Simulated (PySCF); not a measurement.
# Si3H8O2: core binding energies at several levels of theory, part 3 of 4

PySCF 2.14.0. Atoms count from 0. The steps go on from the part before.

## 7. X-ray photoelectron lines: HF, X2C

What the job is given:

```
{"job": {"kind": "xps", "xc": "HF"}, "charge": 0, "multiplicity": 1}
O     -1.129698     1.353921     0.471874
Si    -2.037060     0.034805     0.018397
O     -0.939914    -1.097011    -0.444578
Si     0.702023    -1.399904    -0.354133
Si     1.935722     0.552488     0.079646
H     -1.558953     2.197450     0.635933
H     -2.844531    -0.481235     1.160586
H     -2.931546     0.361711    -1.128449
H      0.955869    -2.414076     0.716712
H      1.128891    -1.995812    -1.656110
H      3.386323     0.191570    -0.048422
H      1.634016     1.616318    -0.924261
H      1.705411     1.064608     1.462367
```

Method: delta-SCF UKS HF, pcX-2 on the ionised atom, pcseg-1 elsewhere, spin-free X2C.

The program printed:

```text
ground state, core basis on atom 0 (O), 153 functions
  cycle   1  E = -1022.88106609  |g| = 7.02e-01
  cycle   2  E = -1022.96870550  |g| = 4.29e-01
  cycle   3  E = -1023.00191654  |g| = 6.48e-02
  cycle   4  E = -1023.00346847  |g| = 1.24e-02
  cycle   5  E = -1023.00353130  |g| = 4.89e-03
  cycle   6  E = -1023.00353787  |g| = 1.28e-03
  cycle   7  E = -1023.00353869  |g| = 2.38e-04
  E(ground) = -1023.00353869 Eh
hole in O 1s of atom 0
  cycle   1  E = -1002.41993571  |g| = 2.20e+00
  cycle   2  E = -1002.95628806  |g| = 1.13e+00
  cycle   3  E = -1003.21893792  |g| = 9.74e-02
  cycle   4  E = -1003.22155385  |g| = 2.17e-02
  cycle   5  E = -1003.22186346  |g| = 1.35e-02
  cycle   6  E = -1003.22200522  |g| = 5.06e-03
  cycle   7  E = -1003.22203491  |g| = 1.29e-03
  cycle   8  E = -1003.22203710  |g| = 3.84e-04
  E(ion) = -1003.22203710 Eh   <S^2> = 0.7676   hole on atom = 1.000   binding energy = 538.282 eV
ground state, core basis on atom 1 (Si), 164 functions
  cycle   1  E = -1023.05436501  |g| = 8.47e-02
  cycle   2  E = -1023.05484872  |g| = 2.44e-02
  cycle   3  E = -1023.05493040  |g| = 1.06e-02
  cycle   4  E = -1023.05495119  |g| = 1.05e-03
  cycle   5  E = -1023.05495158  |g| = 3.25e-04
  E(ground) = -1023.05495158 Eh
hole in Si 1s of atom 1
  cycle   1  E = -954.06728763  |g| = 4.32e+00
  cycle   2  E = -954.99918713  |g| = 9.91e-01
  cycle   3  E = -955.09088602  |g| = 1.16e-01
  cycle   4  E = -955.09437022  |g| = 4.94e-02
  cycle   5  E = -955.09528872  |g| = 7.77e-03
  cycle   6  E = -955.09533519  |g| = 3.03e-03
  cycle   7  E = -955.09534821  |g| = 1.45e-03
  cycle   8  E = -955.09535179  |g| = 8.01e-04
  cycle   9  E = -955.09535280  |g| = 3.17e-04
  E(ion) = -955.09535280 Eh   <S^2> = 0.7537   hole on atom = 1.000   binding energy = 1849.275 eV
hole in Si 2p of atom 1
  cycle   1  E = -1018.78665066  |g| = 1.21e+00
  cycle   2  E = -1019.06114560  |g| = 3.95e-01
  cycle   3  E = -1019.08946326  |g| = 5.21e-02
  cycle   4  E = -1019.09041343  |g| = 2.49e-02
  cycle   5  E = -1019.09072023  |g| = 7.01e-03
  cycle   6  E = -1019.09078531  |g| = 3.47e-03
  cycle   7  E = -1019.09081039  |g| = 1.50e-03
  cycle   8  E = -1019.09081481  |g| = 7.27e-04
  cycle   9  E = -1019.09081554  |g| = 2.34e-04
  E(ion) = -1019.09081554 Eh   <S^2> = 0.7590   hole on atom = 1.002   binding energy = 107.870 eV
  2p3/2 = 107.689 eV   2p1/2 = 108.286 eV
ground state, core basis on atom 2 (O), 153 functions
  cycle   1  E = -1023.00888626  |g| = 4.09e-02
  cycle   2  E = -1023.00906841  |g| = 1.15e-02
  cycle   3  E = -1023.00908751  |g| = 6.32e-03
  cycle   4  E = -1023.00909417  |g| = 6.18e-04
  cycle   5  E = -1023.00909440  |g| = 2.12e-04
  E(ground) = -1023.00909440 Eh
hole in O 1s of atom 2
  cycle   1  E = -1002.44365573  |g| = 2.21e+00
  cycle   2  E = -1002.98095154  |g| = 1.16e+00
  cycle   3  E = -1003.26820803  |g| = 9.81e-02
  cycle   4  E = -1003.27087857  |g| = 1.96e-02
  cycle   5  E = -1003.27118688  |g| = 1.05e-02
  cycle   6  E = -1003.27127827  |g| = 4.38e-03
  cycle   7  E = -1003.27129516  |g| = 9.35e-04
  cycle   8  E = -1003.27129616  |g| = 2.81e-04
  E(ion) = -1003.27129616 Eh   <S^2> = 0.7676   hole on atom = 1.000   binding energy = 537.093 eV
ground state, core basis on atom 3 (Si), 164 functions
  cycle   1  E = -1023.04310312  |g| = 8.91e-02
  cycle   2  E = -1023.04355735  |g| = 3.81e-02
  cycle   3  E = -1023.04378596  |g| = 1.17e-02
  cycle   4  E = -1023.04381195  |g| = 8.94e-04
  cycle   5  E = -1023.04381237  |g| = 3.36e-04
  E(ground) = -1023.04381237 Eh
hole in Si 1s of atom 3
  cycle   1  E = -954.08171750  |g| = 4.32e+00
  cycle   2  E = -955.03081764  |g| = 1.01e+00
  cycle   3  E = -955.13158665  |g| = 9.79e-02
  cycle   4  E = -955.13416768  |g| = 3.69e-02
  cycle   5  E = -955.13469369  |g| = 8.41e-03
  cycle   6  E = -955.13474343  |g| = 2.94e-03
  cycle   7  E = -955.13475821  |g| = 1.47e-03
  cycle   8  E = -955.13476414  |g| = 6.38e-04
  cycle   9  E = -955.13476528  |g| = 3.01e-04
  E(ion) = -955.13476528 Eh   <S^2> = 0.7545   hole on atom = 1.000   binding energy = 1847.899 eV
hole in Si 2p of atom 3
  cycle   1  E = -1018.79694485  |g| = 1.21e+00
  cycle   2  E = -1019.08793350  |g| = 3.98e-01
  cycle   3  E = -1019.11890376  |g| = 3.83e-02
  cycle   4  E = -1019.11952346  |g| = 2.04e-02
  cycle   5  E = -1019.11973198  |g| = 6.64e-03
  cycle   6  E = -1019.11978451  |g| = 3.20e-03
  cycle   7  E = -1019.11980528  |g| = 1.37e-03
  cycle   8  E = -1019.11980999  |g| = 4.57e-04
  E(ion) = -1019.11980999 Eh   <S^2> = 0.7571   hole on atom = 1.002   binding energy = 106.778 eV
  2p3/2 = 106.568 eV   2p1/2 = 107.162 eV
ground state, core basis on atom 4 (Si), 164 functions
  cycle   1  E = -1023.03480092  |g| = 7.20e-02
  cycle   2  E = -1023.03496444  |g| = 6.29e-03
  cycle   3  E = -1023.03497269  |g| = 2.35e-03
  cycle   4  E = -1023.03497398  |g| = 9.48e-04
  cycle   5  E = -1023.03497428  |g| = 2.11e-04
  E(ground) = -1023.03497428 Eh
hole in Si 1s of atom 4
  cycle   1  E = -954.10659564  |g| = 4.32e+00
  cycle   2  E = -955.06762863  |g| = 1.01e+00
  cycle   3  E = -955.16380319  |g| = 7.64e-02
  cycle   4  E = -955.16513294  |g| = 1.75e-02
  cycle   5  E = -955.16526629  |g| = 7.62e-03
  cycle   6  E = -955.16530917  |g| = 2.87e-03
  cycle   7  E = -955.16532674  |g| = 1.60e-03
  cycle   8  E = -955.16533580  |g| = 6.13e-04
  cycle   9  E = -955.16533710  |g| = 2.02e-04
  E(ion) = -955.16533710 Eh   <S^2> = 0.7553   hole on atom = 1.000   binding energy = 1846.827 eV
hole in Si 2p of atom 4
  cycle   1  E = -1018.81762723  |g| = 1.20e+00
  cycle   2  E = -1019.11674674  |g| = 3.91e-01
  cycle   3  E = -1019.14231823  |g| = 2.83e-02
  cycle   4  E = -1019.14281492  |g| = 1.43e-02
  cycle   5  E = -1019.14295614  |g| = 7.00e-03
  cycle   6  E = -1019.14303579  |g| = 3.59e-03
  cycle   7  E = -1019.14307246  |g| = 1.53e-03
  cycle   8  E = -1019.14308039  |g| = 4.80e-04
  E(ion) = -1019.14308039 Eh   <S^2> = 0.7613   hole on atom = 1.002   binding energy = 105.904 eV
  2p3/2 = 105.709 eV   2p1/2 = 106.303 eV
```

Run time: 34 s. Hardware: 1 thread of Arm Neoverse V1, shared host; peak memory 0.75 GiB.

Binding energies by hole, beside the orbital energy of the ground state; the difference holds orbital relaxation and, for a density functional, its self-interaction error:

| hole | stands for | environment | ΔSCF (eV; 2p as the shell's mean) | −ε (eV) | ⟨S²⟩ |
| --- | --- | --- | --- | --- | --- |
| O1s on O0 | O0 | oxygen bonded to Si, H | 538.28 | 560.1 | 0.768 |
| Si1s on Si1 | Si1 | silicon bonded to 2 O, 2 H | 1849.27 | 1877.2 | 0.754 |
| Si2p on Si1 | Si1 | silicon bonded to 2 O, 2 H | 107.89 | 116.2 | 0.759 |
| O1s on O2 | O2 | oxygen bonded to 2 Si | 537.09 | 559.6 | 0.768 |
| Si1s on Si3 | Si3 | silicon bonded to O, Si, 2 H | 1847.90 | 1876.5 | 0.754 |
| Si2p on Si3 | Si3 | silicon bonded to O, Si, 2 H | 106.77 | 115.5 | 0.757 |
| Si1s on Si4 | Si4 | silicon bonded to Si, 3 H | 1846.83 | 1875.6 | 0.755 |
| Si2p on Si4 | Si4 | silicon bonded to Si, 3 H | 105.91 | 114.8 | 0.761 |

With the spin-orbit splitting: Si1 2p3/2 107.69, 2p1/2 108.29 eV; Si3 2p3/2 106.57, 2p1/2 107.16 eV; Si4 2p3/2 105.71, 2p1/2 106.30 eV. The table gives each 2p level as the mean over the whole 2p shell (two parts 2p3/2, one part 2p1/2), which differs a little from the single hole in the log.

## 8. X-ray photoelectron lines: SCAN, X2C

The job, as its differences from that of step 7:

```diff
@@ -1,2 +1,2 @@
-{"job": {"kind": "xps", "xc": "HF"}, "charge": 0, "multiplicity": 1}
+{"job": {"kind": "xps", "basis": "pcX-1"}, "charge": 0, "multiplicity": 1}
 O     -1.129698     1.353921     0.471874
```

Level: delta-SCF UKS SCAN, pcX-1 on the ionised atom, pcseg-1 elsewhere, spin-free X2C.

The program printed:

```text
ground state, core basis on atom 0 (O), 132 functions
  cycle   1  E = -1025.27861039  |g| = 1.03e+00
  cycle   2  E = -1024.67302591  |g| = 2.03e+00
  cycle   3  E = -1025.46364860  |g| = 1.29e-01
  cycle   4  E = -1025.46594963  |g| = 9.71e-02
  cycle   5  E = -1025.46767302  |g| = 2.06e-02
  cycle   6  E = -1025.46776258  |g| = 4.60e-03
  cycle   7  E = -1025.46777076  |g| = 1.14e-03
  cycle   8  E = -1025.46777087  |g| = 1.79e-04
  E(ground) = -1025.56675029 Eh
hole in O 1s of atom 0
  cycle   1  E = -1004.86106144  |g| = 2.21e+00
  cycle   2  E = -1002.95807090  |g| = 2.46e+00
  cycle   3  E = -1005.43431350  |g| = 6.72e-01
  cycle   4  E = -1005.60881504  |g| = 3.47e-01
  cycle   5  E = -1005.64233287  |g| = 2.18e-01
  cycle   6  E = -1005.66027015  |g| = 3.48e-02
  cycle   7  E = -1005.66114071  |g| = 7.24e-03
  cycle   8  E = -1005.66117196  |g| = 1.62e-03
  cycle   9  E = -1005.66117413  |g| = 5.54e-04
  cycle  10  E = -1005.66117395  |g| = 1.39e-04
  E(ion) = -1005.76181976 Eh   <S^2> = 0.7608   hole on atom = 1.000   binding energy = 538.920 eV
ground state, core basis on atom 1 (Si), 144 functions
  cycle   1  E = -1025.56669675  |g| = 1.85e-01
  cycle   2  E = -1025.56672374  |g| = 4.53e-02
  cycle   3  E = -1025.56657112  |g| = 4.40e-02
  cycle   4  E = -1025.56686955  |g| = 1.59e-02
  cycle   5  E = -1025.56691933  |g| = 1.54e-03
  cycle   6  E = -1025.56691635  |g| = 4.29e-04
  E(ground) = -1025.62741453 Eh
hole in Si 1s of atom 1
  cycle   1  E = -956.59448519  |g| = 4.35e+00
  cycle   2  E = -955.28872677  |g| = 2.41e+00
  cycle   3  E = -953.10096196  |g| = 2.14e+00
  cycle   4  E = -957.54102886  |g| = 4.38e-01
  cycle   5  E = -957.55912411  |g| = 4.33e-01
  cycle   6  E = -957.62690032  |g| = 1.05e-01
  cycle   7  E = -957.63273136  |g| = 2.90e-02
  cycle   8  E = -957.63295044  |g| = 2.23e-02
  cycle   9  E = -957.63313849  |g| = 5.65e-03
  cycle  10  E = -957.63315552  |g| = 6.15e-04
  cycle  11  E = -957.63315673  |g| = 1.58e-04
  E(ion) = -957.70197544 Eh   <S^2> = 0.7520   hole on atom = 1.000   binding energy = 1848.345 eV
hole in Si 2p of atom 1
  cycle   1  E = -1021.25796821  |g| = 1.23e+00
  cycle   2  E = -1021.16244770  |g| = 1.07e+00
  cycle   3  E = -1021.51781233  |g| = 3.34e-01
  cycle   4  E = -1021.55999353  |g| = 1.49e-01
  cycle   5  E = -1021.56783785  |g| = 3.92e-02
  cycle   6  E = -1021.56852619  |g| = 1.50e-02
  cycle   7  E = -1021.56859823  |g| = 6.34e-03
  cycle   8  E = -1021.56861156  |g| = 9.40e-04
  cycle   9  E = -1021.56861232  |g| = 1.90e-04
  E(ion) = -1021.64016436 Eh   <S^2> = 0.7517   hole on atom = 1.003   binding energy = 108.499 eV
  2p3/2 = 108.341 eV   2p1/2 = 108.967 eV
ground state, core basis on atom 2 (O), 132 functions
  cycle   1  E = -1025.46976991  |g| = 4.21e-02
  cycle   2  E = -1025.46943875  |g| = 5.76e-02
  cycle   3  E = -1025.47006277  |g| = 1.57e-02
  cycle   4  E = -1025.47010599  |g| = 3.55e-03
  cycle   5  E = -1025.47010751  |g| = 9.76e-04
  cycle   6  E = -1025.47010740  |g| = 3.38e-04
  E(ground) = -1025.56888755 Eh
hole in O 1s of atom 2
  cycle   1  E = -1004.87263230  |g| = 2.23e+00
  cycle   2  E = -1004.36697870  |g| = 2.19e+00
  cycle   3  E = -1005.63929768  |g| = 4.09e-01
  cycle   4  E = -1005.68923249  |g| = 1.35e-01
  cycle   5  E = -1005.69650172  |g| = 6.92e-02
  cycle   6  E = -1005.69818670  |g| = 1.51e-02
  cycle   7  E = -1005.69832347  |g| = 3.51e-03
  cycle   8  E = -1005.69833126  |g| = 8.01e-04
  cycle   9  E = -1005.69833305  |g| = 3.51e-04
  E(ion) = -1005.79783455 Eh   <S^2> = 0.7615   hole on atom = 1.000   binding energy = 537.998 eV
ground state, core basis on atom 3 (Si), 144 functions
  cycle   1  E = -1025.56373235  |g| = 1.85e-01
  cycle   2  E = -1025.56338293  |g| = 6.56e-02
  cycle   3  E = -1025.56263964  |g| = 8.58e-02
  cycle   4  E = -1025.56401814  |g| = 1.01e-02
  cycle   5  E = -1025.56403230  |g| = 1.14e-03
  cycle   6  E = -1025.56403408  |g| = 3.18e-04
  E(ground) = -1025.62409199 Eh
hole in Si 1s of atom 3
  cycle   1  E = -956.61589543  |g| = 4.35e+00
  cycle   2  E = -955.28440175  |g| = 2.42e+00
  cycle   3  E = -953.70882841  |g| = 2.24e+00
  cycle   4  E = -957.55508527  |g| = 4.86e-01
  cycle   5  E = -957.59368789  |g| = 4.54e-01
  cycle   6  E = -957.66990491  |g| = 1.08e-01
  cycle   7  E = -957.67641530  |g| = 1.86e-02
  cycle   8  E = -957.67657976  |g| = 1.09e-02
  cycle   9  E = -957.67662097  |g| = 4.13e-03
  cycle  10  E = -957.67662776  |g| = 5.99e-04
  cycle  11  E = -957.67662756  |g| = 1.06e-04
  E(ion) = -957.74501271 Eh   <S^2> = 0.7522   hole on atom = 1.000   binding energy = 1847.084 eV
hole in Si 2p of atom 3
  cycle   1  E = -1021.27358717  |g| = 1.23e+00
  cycle   2  E = -1020.97293118  |g| = 1.18e+00
  cycle   3  E = -1021.54458187  |g| = 2.77e-01
  cycle   4  E = -1021.59587196  |g| = 9.13e-02
  cycle   5  E = -1021.59753300  |g| = 6.86e-02
  cycle   6  E = -1021.59946373  |g| = 6.32e-03
  cycle   7  E = -1021.59947098  |g| = 5.44e-03
  cycle   8  E = -1021.59948287  |g| = 1.54e-03
  cycle   9  E = -1021.59948384  |g| = 2.33e-04
  E(ion) = -1021.67061298 Eh   <S^2> = 0.7512   hole on atom = 1.002   binding energy = 107.580 eV
  2p3/2 = 107.316 eV   2p1/2 = 107.940 eV
ground state, core basis on atom 4 (Si), 144 functions
  cycle   1  E = -1025.56151073  |g| = 1.82e-01
  cycle   2  E = -1025.56161312  |g| = 3.74e-02
  cycle   3  E = -1025.56169796  |g| = 2.99e-02
  cycle   4  E = -1025.56195417  |g| = 9.95e-03
  cycle   5  E = -1025.56196806  |g| = 3.13e-03
  cycle   6  E = -1025.56197219  |g| = 2.11e-04
  E(ground) = -1025.62172159 Eh
hole in Si 1s of atom 4
  cycle   1  E = -956.64888480  |g| = 4.35e+00
  cycle   2  E = -956.91185004  |g| = 2.03e+00
  cycle   3  E = -957.47158820  |g| = 6.31e-01
  cycle   4  E = -957.65602376  |g| = 3.54e-01
  cycle   5  E = -957.70291402  |g| = 1.56e-01
  cycle   6  E = -957.71331566  |g| = 1.73e-02
  cycle   7  E = -957.71346854  |g| = 4.89e-03
  cycle   8  E = -957.71347765  |g| = 3.68e-03
  cycle   9  E = -957.71348371  |g| = 9.61e-04
  cycle  10  E = -957.71348310  |g| = 1.36e-04
  E(ion) = -957.78187947 Eh   <S^2> = 0.7524   hole on atom = 1.000   binding energy = 1846.016 eV
hole in Si 2p of atom 4
  cycle   1  E = -1021.30406992  |g| = 1.22e+00
  cycle   2  E = -1021.25328411  |g| = 1.01e+00
  cycle   3  E = -1021.60451201  |g| = 2.15e-01
  cycle   4  E = -1021.62221429  |g| = 1.53e-01
  cycle   5  E = -1021.63046396  |g| = 4.19e-02
  cycle   6  E = -1021.63142890  |g| = 3.56e-03
  cycle   7  E = -1021.63143487  |g| = 2.62e-03
  cycle   8  E = -1021.63143669  |g| = 8.02e-04
  cycle   9  E = -1021.63143780  |g| = 1.82e-04
  E(ion) = -1021.70361203 Eh   <S^2> = 0.7522   hole on atom = 1.002   binding energy = 106.617 eV
  2p3/2 = 106.404 eV   2p1/2 = 107.024 eV
```

Run time: 35 s. Hardware: 1 thread of Arm Neoverse V1, shared host; peak memory 0.55 GiB.

Binding energies by hole, beside the orbital energy of the ground state; the difference holds orbital relaxation and, for a density functional, its self-interaction error:

```
       hole  stands for                   environment  ΔSCF (eV; 2p as the shell's mean)  −ε (eV)   ⟨S²⟩
  O1s on O0          O0        oxygen bonded to Si, H                             538.92    516.7  0.761
Si1s on Si1         Si1    silicon bonded to 2 O, 2 H                            1848.35   1794.6  0.752
Si2p on Si1         Si1    silicon bonded to 2 O, 2 H                             108.55     97.4  0.752
  O1s on O2          O2         oxygen bonded to 2 Si                             538.00    516.4  0.762
Si1s on Si3         Si3  silicon bonded to O, Si, 2 H                            1847.08   1794.0  0.752
Si2p on Si3         Si3  silicon bonded to O, Si, 2 H                             107.52     96.8  0.751
Si1s on Si4         Si4     silicon bonded to Si, 3 H                            1846.02   1793.0  0.752
Si2p on Si4         Si4     silicon bonded to Si, 3 H                             106.61     95.9  0.752
```

With the spin-orbit splitting: Si1 2p3/2 108.34, 2p1/2 108.97 eV; Si3 2p3/2 107.32, 2p1/2 107.94 eV; Si4 2p3/2 106.40, 2p1/2 107.02 eV. The table gives each 2p level as the mean over the whole 2p shell (two parts 2p3/2, one part 2p1/2), which differs a little from the single hole in the log.

[end of part 3 of 4]
